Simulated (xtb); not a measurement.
# GFN0-xTB run of triplet InGeH5

Wanted: a geometry optimisation of triplet InGeH5. 

The calculation is run with xtb 6.7.1.

4 further runs of the same task are left out: 4 set aside as unsound or not needed.

### Step 1. The system as given

The species is InGeH5 (7 atoms), meant as a triplet with charge 0. As SMILES of the parent species, `[GeH3][InH2]`. Geometry: a GFN2-xTB relaxation, a rough one for these elements and not checked as a minimum. That shape belongs to the parent species and isn't relaxed for this state. The run starts from this shape.

Bond lengths: Ge1–In2 2.597 Å, Ge1–H3 1.517 Å, Ge1–H4 1.517 Å, Ge1–H5 1.517 Å, In2–H6 1.744 Å, In2–H7 1.744 Å. Angles: Ge1–In2–H6 124.4°, Ge1–In2–H7 123.6°, In2–Ge1–H3 116.7°, In2–Ge1–H4 115.8°, In2–Ge1–H5 115.0°, H6–In2–H7 112.0°, H3–Ge1–H4 102.2°, H3–Ge1–H5 102.4°, H4–Ge1–H5 102.6°.

### Step 2. A structure relaxation at GFN0-xTB

File xtb.inp:

```
$chrg 0
$spin 2
$end
```

File struc.tmol:

```
$coord
     -1.186653519959     -1.390573866067     -1.022965443044  ge
      1.580642519682      1.859528301154      1.399871318600  in
     -1.906620276180     -3.779130995810      0.390379622825  h
     -3.730300472750     -0.432615001711     -1.932509524087  h
     -0.013738308926     -2.426313857713     -3.424542785786  h
      0.407500541514      4.077084113880      3.537737380651  h
      4.849188413880      2.092021306267      1.052048328102  h
$end
```

Run with:

```
$ xtb struc.tmol --gfn 0 -I xtb.inp -o loose --pop | tee run.log
```

The log of the run:

```text
* xtb version 6.7.1
[...]
          :  # basis functions                  30          :
[...]
          :  # electrons                        12          :
[...]
 Zeroth order Hamiltonian       ...        0 min,  0.000 sec ( 14.434%)
[...]
   *** GEOMETRY OPTIMIZATION CONVERGED AFTER 26 ITERATIONS ***
[...]
         ::                     SUMMARY                     ::
         :::::::::::::::::::::::::::::::::::::::::::::::::::::
         :: total energy              -6.105371359611 Eh    ::
         :: gradient norm              0.000959625115 Eh/a0 ::
         :: HOMO-LUMO gap              5.881889884346 eV    ::
         ::.................................................::
         :: H0 energy                 -6.052959563067 Eh    ::
         :: repulsion energy           0.025485063098 Eh    ::
         :: electrostat energy        -0.076713203076 Eh    ::
         :: -> Gsolv                   0.000000000000 Eh    ::
         ::    -> Gsasa                0.000000000000 Eh    ::
         ::    -> Gshift               0.000000000000 Eh    ::
         :: dispersion energy         -0.001183656567 Eh    ::
         :: short-range corr.          0.000000000000 Eh    ::
         :: add. restraining           0.000000000000 Eh    ::
         :: total charge              -0.000000000000 e     ::
         :::::::::::::::::::::::::::::::::::::::::::::::::::::
[...]
         7        1.0000           -0.3810806             -10.3697 (HOMO)
         8                         -0.1649251              -4.4878 (LUMO)
[...]
     #   Z          covCN         q      C6AA      α(0)
     1  32          3.535     0.539   177.323    23.831
     2  49          2.308     0.185   321.284    35.828
     3   1          0.934    -0.161     8.258     4.493
     4   1          0.933    -0.171     8.823     4.644
     5   1          0.933    -0.171     8.835     4.648
     6   1          0.785    -0.111     6.095     3.883
     7   1          0.789    -0.111     6.077     3.877
[...]
     #   Z sym  total        # sym  WBO       # sym  WBO       # sym  WBO
 ---------------------------------------------------------------------------
     1  32      3.337 --     4      0.904     5      0.904     3      0.899
                             2      0.431     6      0.104
     2  49      1.912 --     7      0.700     6      0.691     1      0.431
     3   1      0.973 --     1      0.899
     4   1      0.973 --     1      0.904
     5   1      0.973 --     1      0.904
     6   1      0.854 --     2      0.691     1      0.104
     7   1      0.854 --     2      0.700
 ---------------------------------------------------------------------------
[...]
          | TOTAL ENERGY               -6.105371359611 Eh   |
          | GRADIENT NORM               0.000959625115 Eh/α |
          | HOMO-LUMO GAP               5.881889884346 eV   |
           -------------------------------------------------
[...]
```

Standard error:

```text
normal termination of xtb
```

It took 0.059 s on 1 thread of Arm Neoverse V1, shared host.

Steps, from the record of the run:

```
step  energy from the first frame kept (eV)
   0                                 0.0000
   2                                -1.8162
   4                                -2.0657
   6                                -2.2200
   8                                -2.3339
  10                                -2.4430
  12                                -2.4737
  14                                -2.4855
  16                                -2.5179
  18                                -2.5679
  20                                -2.5850
  22                                -2.5963
  24                                -2.6017
  25                                -2.6026
```

After the run. Bond lengths: Ge1–In2 2.934 Å, Ge1–H3 1.516 Å, Ge1–H4 1.518 Å, Ge1–H5 1.521 Å, In2–H6 1.923 Å, In2–H7 1.919 Å. Angles: Ge1–In2–H6 68.9°, Ge1–In2–H7 70.4°, In2–Ge1–H3 105.6°, In2–Ge1–H4 118.6°, In2–Ge1–H5 122.0°, H6–In2–H7 98.4°, H3–Ge1–H4 103.0°, H3–Ge1–H5 102.8°, H4–Ge1–H5 102.3°.

### Step 3. What came out

Level: GFN0-xTB.

| quantity | value |
| --- | --- |
| total energy at the end | -6.10537 Eh |
| dipole moment | 6.41 D |
| HOMO energy (partly filled) | -10.37 eV |
| LUMO energy | -4.49 eV |
| dispersion energy | -3.11 kJ/mol |
| mean polarisability (D4 model) | 81.2 bohr³ |

What this shows: At the final geometry: Bond lengths: Ge1–In2 2.934 Å, Ge1–H3 1.516 Å, Ge1–H4 1.518 Å, Ge1–H5 1.521 Å, In2–H6 1.923 Å, In2–H7 1.919 Å. Angles: Ge1–In2–H6 68.9°, Ge1–In2–H7 70.4°, In2–Ge1–H3 105.6°, In2–Ge1–H4 118.6°, In2–Ge1–H5 122.0°, H6–In2–H7 98.4°, H3–Ge1–H4 103.0°, H3–Ge1–H5 102.8°, H4–Ge1–H5 102.3°. The optimisation took 26 steps and changed the energy by -2.603 eV.
